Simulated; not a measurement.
# SnSe4: from a guess to a relaxed structure, part 2 of 2

Aim: relax a trial structure of SnSe4 and see where it ends.

DFT PBE, scalar-relativistic, plane waves, PAW. The steps go on from the part before.

## 3. Final relaxation

File input.yaml:

```yaml
crystal:
  lattice:
    - [-3.28847905, 3.28847905, 3.28847905]
    - [3.28847905, -3.28847905, 3.28847905]
    - [3.28847905, 3.28847905, -3.28847905]
  atoms:
    - { symbol: Sn, position: [0.0, 0.0, 0.0] }
    - { symbol: Se, position: [0.0, 0.0, 0.5] }
    - { symbol: Se, position: [0.5, 0.0, 0.0] }
    - { symbol: Se, position: [0.0, 0.5, 0.0] }
    - { symbol: Se, position: [0.5, 0.5, 0.5] }
basis:
  ecutwfc: 420
kpoints:
  mp_grid: { grid: [8, 8, 8] }
hamiltonian:
  xc: pbe
scf:
  occupations: { method: gaussian, width: 0.1 }
output:
  forces: true
  stress: true
  eigenvalues: true
  write_density: true
  write_potential: true
  elf: true
  volumetric_format: npy
relax:
  adjacent_minimum: "off"
  f_tol: 0.01
  max_steps: 80
  cell: { stress_tol: 0.05 }
```

Started as:

```
$ dft run input.yaml --threads 1 --pin off --max-ram 2560MiB --backend cpu --events-out ev --progress --plain --runs-dir out
```

Standard output:

```text
Warning: RAYON_NUM_THREADS=1 ignored (pool sized by the plan → 1); use --threads N
Engine: dft, x86_64-unknown-linux-gnu
Pseudopotentials: kind: paw
Pseudopotential: Sn, paw, valence charge 14, recommended cutoff 420 eV (normal), Sn.paw
Pseudopotential: Se, paw, valence charge 16, recommended cutoff 420 eV (normal), Se.paw
Functional definition: PBE
  parameter kappa = 0.804
  parameter beta = 0.06672455060314922
  exchange = pbe_x(kappa = kappa, mu = beta*pi^2/3)
  correlation = pbe_c(beta = beta)
Crystal: 5 atoms, lattice volume = 142.248 Å³
Basis set: ecut = 420 eV, 2779 PW (Γ), exchange–correlation on 80×80×80 points (8 copies of the dense FFT grid, shifted against one another)
Bands: 47, of which v1, the nominal top of the filled ones, is band 39 counted from 1 (38 counted from 0)
Symmetry: 48 space group operations
Space group: Im-3m (ITA 229), of the structure as read, at distance tolerance 5.2e-5 Å
k-points: 29 of 512
Non-local potential: Sn, projectors of the file, l = 0: 2, l = 1: 2, l = 2: 2, l = 3: 2
Non-local potential: Se, projectors of the file, l = 0: 2, l = 1: 2, l = 2: 3, l = 3: 1
PAW form: soft (Blöchl's): semilocal exchange-correlation on the pseudo side does not see the compensation charge
PAW one-centre angular grid: Sn, 590 points (default); XC on 64 Gauss nodes
PAW one-centre angular grid: Se, 590 points (default); XC on 64 Gauss nodes
Initial density: superposition of atomic densities (neutral atoms: chi_scale 0, normalization atom), corrected by the library's trained network
Initial wavefunctions: pseudopotential atomic-orbital guess
Functional: x = pbe(κ = 0.804, μ = 0.2195149727645171), c = pbe(β = 0.06672455060314922)
SCF iter   1: F=—  HF=-27898.543180 eV  |F-HF|=—  |Δ(HF+E_count)|=         —  Δρ=2.64e-3  dr2=2.49e-2  ethr=1.77e-3  ⟨swp⟩=6.8  Hψ=5236  notcnv=0  defer=6
preconditioner: auto → LDOS  [metal: Δε(μ)=0.040 eV  Ē_g=9.190 eV  σ=0.100 eV  W_gap=0.22  n_scr=42 (ndim 8)  ℏωp=16.5 eV  f_vac=0.110  D(μ)=3.88/eV (n_scr^D=18)  β→1.0]
SCF iter   2: F=—  HF=-27898.536434 eV  |F-HF|=—  |Δ(HF+E_count)|=   6.75e-3  Δρ=8.16e-4  dr2=7.10e-4  ethr=3.19e-5  ⟨swp⟩=2.0  Hψ=2069  notcnv=0  defer=53
SCF iter   3: F=—  HF=-27898.536414 eV  |F-HF|=—  |Δ(HF+E_count)|=   2.00e-5  Δρ=2.29e-4  dr2=6.73e-5  ethr=9.10e-7  ⟨swp⟩=2.0  Hψ=2429  notcnv=0  defer=53
SCF iter   4: F=—  HF=-27898.536386 eV  |F-HF|=—  |Δ(HF+E_count)|=   2.80e-5  Δρ=8.56e-5  dr2=1.27e-5  ethr=8.63e-8  ⟨swp⟩=2.0  Hψ=2425  notcnv=0  defer=53
SCF iter   5: F=—  HF=-27898.536383 eV  |F-HF|=—  |Δ(HF+E_count)|=   3.21e-6  Δρ=1.79e-5  dr2=5.63e-7  ethr=1.63e-8  ⟨swp⟩=2.7  Hψ=2094  notcnv=0  defer=53
SCF iter   6: F=-27898.536383 eV  HF=-27898.536383 eV  |F-HF|=1.23e-9  |Δ(HF+E_count)|=   8.48e-9  Δρ=2.53e-6  dr2=6.53e-9  ethr=1.28e-10  ⟨swp⟩=14.4  Hψ=9495  notcnv=0
SCF 1 converged in 6 iterations: F = -27898.536383 eV  dr2 = 6.53e-9
relax step   1: F+E_penalty+E_count = -27898.53638252 eV  Δ(F+E_penalty+E_count) = +0.000e0 eV  max|allowed force component| = 7.928e-30 eV/Å  Δτ_max = 0.0000 Å  P = -1.571 GPa  Ω = 142.248 Å³  (6 SCF iters, dr2 threshold 1.00e-7 eV, accepted)
Crystal: 5 atoms, lattice volume = 136.061 Å³
Basis set: ecut = 420 eV, 2659 PW (Γ), exchange–correlation on 80×80×80 points (8 copies of the dense FFT grid, shifted against one another)
Initial density: handed on by an earlier stage of this run
Initial wavefunctions: those handed on with the density
iter 1 solved again at ethr=4.83e-6 eV; its pass at ethr=3.10e-3 eV (dr2=3.77e-3 eV) is discarded
SCF iter   1: F=—  HF=-27898.560740 eV  |F-HF|=—  |Δ(HF+E_count)|=         —  Δρ=9.80e-4  dr2=3.49e-3  ethr=4.83e-6  ⟨swp⟩=2.0  Hψ=6548  notcnv=0
preconditioner: auto → LDOS  [metal: Δε(μ)=0.051 eV  Ē_g=9.356 eV  σ=0.100 eV  W_gap=0.27  n_scr=42 (ndim 8)  ℏωp=16.8 eV  f_vac=0.096  D(μ)=3.46/eV (n_scr^D=18)  β→1.0]
SCF iter   2: F=—  HF=-27898.559881 eV  |F-HF|=—  |Δ(HF+E_count)|=   8.58e-4  Δρ=4.70e-4  dr2=2.52e-4  ethr=4.47e-6  ⟨swp⟩=2.0  Hψ=1909  notcnv=0
SCF iter   3: F=—  HF=-27898.559835 eV  |F-HF|=—  |Δ(HF+E_count)|=   4.63e-5  Δρ=1.26e-4  dr2=2.85e-5  ethr=3.23e-7  ⟨swp⟩=2.3  Hψ=2148  notcnv=0
SCF iter   4: F=—  HF=-27898.559823 eV  |F-HF|=—  |Δ(HF+E_count)|=   1.22e-5  Δρ=2.76e-5  dr2=1.51e-6  ethr=3.66e-8  ⟨swp⟩=2.0  Hψ=2487  notcnv=0
SCF iter   5: F=-27898.559823 eV  HF=-27898.559823 eV  |F-HF|=1.08e-8  |Δ(HF+E_count)|=   2.76e-7  Δρ=6.12e-6  dr2=5.96e-8  ethr=6.41e-10  ⟨swp⟩=11.2  Hψ=11857  notcnv=0
SCF 2 converged in 5 iterations: F = -27898.559823 eV  dr2 = 5.96e-8
relax step   2: F+E_penalty+E_count = -27898.55982257 eV  Δ(F+E_penalty+E_count) = -2.344e-2 eV  max|allowed force component| = 2.346e-29 eV/Å  Δτ_max = 0.0000 Å  P = +0.491 GPa  Ω = 136.061 Å³  energy of the carried Pulay correction = +7.930e-4 eV  (5 SCF iters, dr2 threshold 5.00e-7 eV, accepted)
Crystal: 5 atoms, lattice volume = 137.485 Å³
Basis set: ecut = 420 eV, 2731 PW (Γ), exchange–correlation on 80×80×80 points (8 copies of the dense FFT grid, shifted against one another)
iter 1 solved again at ethr=5.14e-7 eV; its pass at ethr=3.10e-3 eV (dr2=4.01e-4 eV) is discarded
SCF iter   1: F=—  HF=-27898.561693 eV  |F-HF|=—  |Δ(HF+E_count)|=         —  Δρ=2.37e-4  dr2=2.08e-4  ethr=5.14e-7  ⟨swp⟩=2.7  Hψ=6007  notcnv=0
preconditioner: auto → LDOS  [metal: Δε(μ)=0.044 eV  Ē_g=9.316 eV  σ=0.100 eV  W_gap=0.23  n_scr=42 (ndim 8)  ℏωp=16.8 eV  f_vac=0.101  D(μ)=3.52/eV (n_scr^D=18)  β→1.0]
SCF iter   2: F=—  HF=-27898.561648 eV  |F-HF|=—  |Δ(HF+E_count)|=   4.52e-5  Δρ=1.17e-4  dr2=1.55e-5  ethr=2.67e-7  ⟨swp⟩=2.0  Hψ=1910  notcnv=0
SCF iter   3: F=—  HF=-27898.561644 eV  |F-HF|=—  |Δ(HF+E_count)|=   3.63e-6  Δρ=3.11e-5  dr2=1.72e-6  ethr=1.98e-8  ⟨swp⟩=2.7  Hψ=2551  notcnv=0
SCF iter   4: F=-27898.561644 eV  HF=-27898.561644 eV  |F-HF|=2.94e-8  |Δ(HF+E_count)|=   6.97e-7  Δρ=6.45e-6  dr2=8.39e-8  ethr=6.41e-10  ⟨swp⟩=11.2  Hψ=11480  notcnv=0
SCF 3 converged in 4 iterations: F = -27898.561644 eV  dr2 = 8.39e-8
relax step   3: F+E_penalty+E_count = -27898.56164375 eV  Δ(F+E_penalty+E_count) = -1.821e-3 eV  max|allowed force component| = 3.019e-29 eV/Å  Δτ_max = 0.0000 Å  P = -0.034 GPa  Ω = 137.485 Å³  energy of the carried Pulay correction = +6.074e-4 eV  (4 SCF iters, dr2 threshold 5.00e-7 eV, accepted)
Initial wavefunctions: pseudopotential atomic-orbital guess (no wavefunctions were taken with the density)
iter 1 solved again at ethr=2.00e-7 eV; its pass at ethr=3.10e-3 eV (dr2=1.56e-4 eV) is discarded
SCF iter   1: F=—  HF=-27898.560983 eV  |F-HF|=—  |Δ(HF+E_count)|=         —  Δρ=2.47e-5  dr2=2.29e-7  ethr=2.00e-7  ⟨swp⟩=3.0  Hψ=8934  notcnv=0
preconditioner: auto → LDOS  [metal: Δε(μ)=0.049 eV  Ē_g=9.315 eV  σ=0.100 eV  W_gap=0.26  n_scr=42 (ndim 8)  ℏωp=16.8 eV  f_vac=0.100  D(μ)=3.53/eV (n_scr^D=18)  β→1.0]
SCF iter   2: F=—  HF=-27898.560987 eV  |F-HF|=—  |Δ(HF+E_count)|=   3.51e-6  Δρ=9.47e-6  dr2=9.35e-8  ethr=2.93e-10  ⟨swp⟩=2.4  Hψ=2657  notcnv=0
SCF iter   3: F=—  HF=-27898.560987 eV  |F-HF|=—  |Δ(HF+E_count)|=   1.65e-7  Δρ=1.96e-6  dr2=1.69e-9  ethr=1.20e-10  ⟨swp⟩=2.0  Hψ=2493  notcnv=0
SCF iter   4: F=—  HF=-27898.560987 eV  |F-HF|=—  |Δ(HF+E_count)|=   2.92e-9  Δρ=3.83e-7  dr2=1.95e-10  ethr=2.16e-12  ⟨swp⟩=2.0  Hψ=2502  notcnv=0
SCF iter   5: F=-27898.560987 eV  HF=-27898.560987 eV  |F-HF|=0.00e0  |Δ(HF+E_count)|=  7.28e-11  Δρ=1.26e-7  dr2=1.87e-11  ethr=1.00e-12  ⟨swp⟩=7.3  Hψ=6589  notcnv=0
SCF 4 converged in 5 iterations: F = -27898.560987 eV  dr2 = 1.87e-11
relax step   4: F+E_penalty+E_count = -27898.56098651 eV  Δ(F+E_penalty+E_count) = +6.572e-4 eV  max|allowed force component| = 9.361e-30 eV/Å  Δτ_max = 0.0000 Å  P = -0.032 GPa  Ω = 137.485 Å³  stress off target by 3.17e-2 GPa  SCF on the basis re-selected at this cell (its energy is not comparable with the rows above)  (5 SCF iters)
basis re-selected at this cell: Δ(F+E_penalty+E_count) = +6.572e-4 eV, ΔP = +0.002 GPa vs the last step (what re-selecting the basis moved, of the pressure what is left beyond the Pulay correction that the steps carried, after the strain that the cell walked since its last selection, with what the two solves' SCF thresholds leave and, on support functions, any second-order correction that the steps lacked; it is no measure of the basis error at this ecutwfc). This SCF's stress stands 3.17e-2 GPa from its target on what of the cell is left free (relax.cell.stress_tol is 5.00e-2 GPa) and its largest allowed force component is 9.36e-30 eV/Å (relax.f_tol is 1.00e-2 eV/Å): within both
SCF converged after 5 iterations
Free energy (F): -27898.560987 eV
Harris-Foulkes:  -27898.560987 eV  (|F-HF|=0.00e0)
Internal energy: -27898.543322 eV  (E = F + TS)
E sigma→0 (E₀):  -27898.552154 eV
Entropy (-TS):   -0.017665 eV (-3.533 meV/atom)
Fermi energy:    7.290476 eV
--- Per-component energies (eV) ---
  E_band       = -1722.230338
  E_kinetic    = 652.108203
  E_local      = -11087.755266  (includes V_loc(G=0)·N_el)
  E_nonlocal   = -2410.712111
  E_hartree    = 5546.285255
  E_xc         = -794.444893
  E_vxc        = -482.118984  (∫ρ·V_xc dr)
  E_paw        = -11784.992016  (= ΣΔE_a)
  E_vpaw       = 513.679440  (= ΣTr[D̂ρ^β])
  E_aug_tail   = -0.002413  (compensation charges beyond the density's cutoff)
  E_ewald      = -8019.030080
  E_smearing   = -0.017665  (= −TS)
  E_closure    = 0.000000  (closes the sum)
  Σ components = -27898.560987   (vs F -27898.560987, Δ=0.00e0)
--- Forces (eV/Å), atoms counted from 1 ---
  atom   1  Sn    -0.00000000     0.00000000    -0.00000000
  atom   2  Se     0.00000000    -0.00000000    -0.00000000
  atom   3  Se     0.00000000    -0.00000000    -0.00000000
  atom   4  Se     0.00000000    -0.00000000     0.00000000
  atom   5  Se     0.00000000    -0.00000000     0.00000000
  max |Σ_I F_I| component: 1.99e-29 eV/Å
--- Stress (GPa, compression-positive) ---
       -0.031707      -0.000000      -0.000000
       -0.000000      -0.031707      -0.000000
       -0.000000       0.000000      -0.031707
  P = ⅓ Tr σ = -0.0317 GPa (-0.317 kbar)
--- Band table (eV; the first three rows and the last of 29) ---
  k-point 0: bands = ["-40.6178", "-40.6161", "-40.6161", "-40.6161", "-40.5982", "-40.5982", "-40.5960", "-40.5960", "-40.5960", "-40.5933", "-40.5933", "-40.5933", "-40.5467", "-40.5467", "-40.5448", "-40.5448", "-40.5448", "-40.5436", "-40.5436", "-40.5436", "-14.4005", "-14.4005", "-14.4005", "-14.3517", "-14.3517", "-7.0573", "-4.6491", "-4.6491", "-4.6491", "1.9102", "1.9102", "1.9102", "2.1272", "3.9781", "3.9781", "3.9781", "7.2773", "7.2773", "7.2773", "7.9819", "9.0567", "9.0567", "11.1129", "11.1129", "12.6296", "14.3552", "14.3552"]
  k-point 1: bands = ["-40.6177", "-40.6162", "-40.6161", "-40.6161", "-40.5981", "-40.5980", "-40.5961", "-40.5959", "-40.5959", "-40.5934", "-40.5933", "-40.5933", "-40.5467", "-40.5466", "-40.5449", "-40.5448", "-40.5448", "-40.5437", "-40.5437", "-40.5437", "-14.4006", "-14.4000", "-14.3994", "-14.3518", "-14.3518", "-6.9850", "-4.7594", "-4.6924", "-4.6620", "1.1122", "1.9373", "2.1233", "3.1668", "3.9932", "4.0119", "4.1369", "7.0115", "7.0510", "7.3343", "7.7815", "8.7934", "8.9410", "11.3242", "11.3865", "12.9625", "14.0051", "14.2751"]
  k-point 2: bands = ["-40.6175", "-40.6163", "-40.6161", "-40.6161", "-40.5979", "-40.5975", "-40.5963", "-40.5957", "-40.5957", "-40.5940", "-40.5935", "-40.5935", "-40.5464", "-40.5463", "-40.5451", "-40.5447", "-40.5447", "-40.5441", "-40.5438", "-40.5438", "-14.4008", "-14.3988", "-14.3967", "-14.3520", "-14.3520", "-6.7736", "-5.0656", "-4.7921", "-4.6927", "0.5035", "2.0011", "2.7186", "4.0334", "4.1377", "4.4075", "4.5961", "6.3905", "6.6634", "7.1273", "7.5207", "8.1009", "8.6900", "11.9061", "12.0900", "12.3794", "13.3789", "13.6500"]
  k-point 28: bands = ["-40.6169", "-40.6169", "-40.6169", "-40.6153", "-40.5978", "-40.5978", "-40.5978", "-40.5950", "-40.5950", "-40.5950", "-40.5928", "-40.5928", "-40.5460", "-40.5460", "-40.5460", "-40.5449", "-40.5449", "-40.5449", "-40.5430", "-40.5430", "-14.3932", "-14.3932", "-14.3932", "-14.3530", "-14.3530", "-5.7557", "-5.7557", "-5.7557", "-3.8322", "-1.9676", "2.8482", "2.8482", "4.4694", "4.4694", "4.4694", "7.8660", "7.8660", "7.8660", "8.4259", "8.4259", "8.4259", "8.8190", "8.8190", "8.8190", "9.3976", "15.1232", "15.1232"]
--- Relaxed structure (3 steps of the walk, 3 accepted, 1 SCFs on fresh bases) ---
  F+E_penalty+E_count = -27898.56098651 eV   max|allowed force component| = 9.361e-30 eV/Å   (the final SCF, on the basis selected at the relaxed cell)
  cell:  # Å, volume = 137.4849 Å³
    - [-3.2513598861038164, 3.2513598861038164, 3.2513598861038164]
    - [3.2513598861038164, -3.2513598861038164, 3.2513598861038164]
    - [3.2513598861038164, 3.2513598861038164, -3.2513598861038164]
  atoms:
    - { symbol: Sn, position: [3.416348765323666e-36, 1.0737096119539612e-35, 9.76099647230143e-36] }
    - { symbol: Se, position: [0.0, 0.0, 0.5] }
    - { symbol: Se, position: [0.5, 0.0, 0.0] }
    - { symbol: Se, position: [0.0, 0.5, 0.0] }
    - { symbol: Se, position: [0.5, 0.5, 0.5] }
```

Wall time 82 s (1 thread of Intel Xeon at 2.50GHz (Skylake/Cascade Lake), shared host); peak memory 0.51 GiB.

Relaxation path:

| step | E - E(step 1) (eV/cell) | largest force component (eV/Å) | pressure (GPa) | volume (Å³) |
| --- | --- | --- | --- | --- |
| 1 | 0.0000 | 0.0000 | -1.57 | 142.25 |
| 2 | -0.0234 | 0.0000 | 0.49 | 136.06 |
| 3 | -0.0253 | 0.0000 | -0.03 | 137.48 |
| 4 | -0.0246 | 0.0000 | -0.03 | 137.48 |

Step 1 is the start. Step 4 repeats the geometry before it on a plane-wave basis chosen anew for that cell, so its energy need not be comparable with the rows above.

Lengths and angles in the start's conventional setting:

|  | before | after | change |
| --- | --- | --- | --- |
| a (Å) | 6.577 | 6.503 | -1.1 % |
| b (Å) | 6.577 | 6.503 | -1.1 % |
| c (Å) | 6.577 | 6.503 | -1.1 % |
| volume (Å³/atom) | 28.45 | 27.50 | -3.3 % |
| shortest distance (Å) | 2.848 | 2.816 | -1.1 % |
| space group (0.01 Å) | Im-3m | Im-3m | same |

Forces and stress were held to the start's 48 operations: a distortion of lower symmetry was not tested.

Axes a, b and c in the maps are those of this run's conventional cell (a, b, c = 6.503, 6.503, 6.503 Å).

Density in a lattice plane of the grid's cell (edges 6.50 and 6.50 Å, at 0.250 of the third edge), which holds Se.

Values in e/Å³, 12 rows by 12 columns:
```
 0.09  0.14  0.29  0.41  0.27  0.10  0.05  0.10  0.27  0.41  0.29  0.14
 0.13  0.29  1.26  4.70  1.26  0.27  0.10  0.27  1.25  4.68  1.26  0.29
 0.15  0.41  4.68 34.92  4.68  0.41  0.15  0.41  4.68 34.92  4.68  0.41
 0.10  0.27  1.26  4.70  1.26  0.29  0.13  0.29  1.26  4.68  1.25  0.27
 0.05  0.10  0.27  0.41  0.29  0.14  0.09  0.14  0.29  0.41  0.27  0.10
 0.03  0.05  0.10  0.15  0.13  0.09  0.08  0.09  0.13  0.15  0.10  0.05
 0.05  0.10  0.27  0.41  0.29  0.14  0.09  0.14  0.29  0.41  0.27  0.10
 0.10  0.27  1.26  4.68  1.26  0.29  0.13  0.29  1.26  4.68  1.26  0.27
 0.15  0.41  4.68 34.77  4.68  0.41  0.15  0.41  4.70 34.92  4.70  0.41
 0.13  0.29  1.26  4.68  1.26  0.27  0.10  0.27  1.26  4.68  1.26  0.29
 0.09  0.14  0.29  0.41  0.27  0.10  0.05  0.10  0.27  0.41  0.29  0.14
 0.08  0.09  0.13  0.15  0.10  0.05  0.03  0.05  0.10  0.15  0.13  0.09
```
Columns run along the first of these edges and rows up along the second, over one cell in 12 and 12 even steps from the bottom left corner. Atoms in the plane (fractional): Se at (0.25, 0.75), Se at (0.75, 0.25), Se at (0.75, 0.75), Se at (0.25, 0.25).

ELF in the same plane.

Values, 12 rows by 12 columns:
```
0.14 0.28 0.58 0.70 0.67 0.38 0.08 0.38 0.67 0.70 0.58 0.28
0.18 0.58 0.76 0.65 0.79 0.67 0.18 0.67 0.79 0.66 0.76 0.58
0.22 0.70 0.66 0.18 0.66 0.70 0.22 0.70 0.66 0.18 0.66 0.70
0.18 0.67 0.79 0.65 0.76 0.58 0.18 0.58 0.76 0.66 0.79 0.67
0.08 0.38 0.67 0.70 0.58 0.28 0.14 0.28 0.58 0.70 0.67 0.38
0.02 0.08 0.18 0.22 0.18 0.14 0.13 0.14 0.18 0.22 0.18 0.08
0.08 0.38 0.67 0.70 0.58 0.28 0.14 0.28 0.58 0.70 0.67 0.38
0.18 0.67 0.79 0.65 0.76 0.58 0.18 0.58 0.76 0.66 0.79 0.67
0.22 0.70 0.65 0.18 0.65 0.70 0.22 0.70 0.65 0.18 0.65 0.70
0.18 0.58 0.76 0.65 0.79 0.67 0.18 0.67 0.79 0.66 0.76 0.58
0.14 0.28 0.58 0.70 0.67 0.38 0.08 0.38 0.67 0.70 0.58 0.28
0.13 0.14 0.18 0.22 0.18 0.08 0.02 0.08 0.18 0.22 0.18 0.14
```
Columns run along the first of these edges and rows up along the second, over one cell in 12 and 12 even steps from the bottom left corner. Atoms in the plane (fractional): Se at (0.25, 0.75), Se at (0.75, 0.25), Se at (0.75, 0.75), Se at (0.25, 0.25).

Both are smooth fields of the valence electrons: close to the nuclei they are not physical.

Outside the cores ELF peaks at 0.81 in the shell around Se, 0.8 Å from Se.

## 4. Outcome

This closing draws on all 2 parts. Changes of volume or cell count from the first structure of part 1.

```
                              quantity                                                                      value
symmetry at the end (tolerance 0.05 Å)                                                space group Im-3m (No. 229)
                     conventional cell  a = 6.503 Å, b = 6.503 Å, c = 6.503 Å, α = 90.00°, β = 90.00°, γ = 90.00°
                                volume                                                              27.50 Å³/atom
     energy over the elements, grey Sn                                                              +0.40 eV/atom
                       gap on the mesh                                                               none (metal)
```

In words: The space group Im-3m (No. 229) is kept, and the volume per atom shrinks by 3.3 % from the first guess. The formation energy is positive, so the separate elements lie lower. No finished test with a distortion of lower symmetry is shown, so the end may be a saddle point.
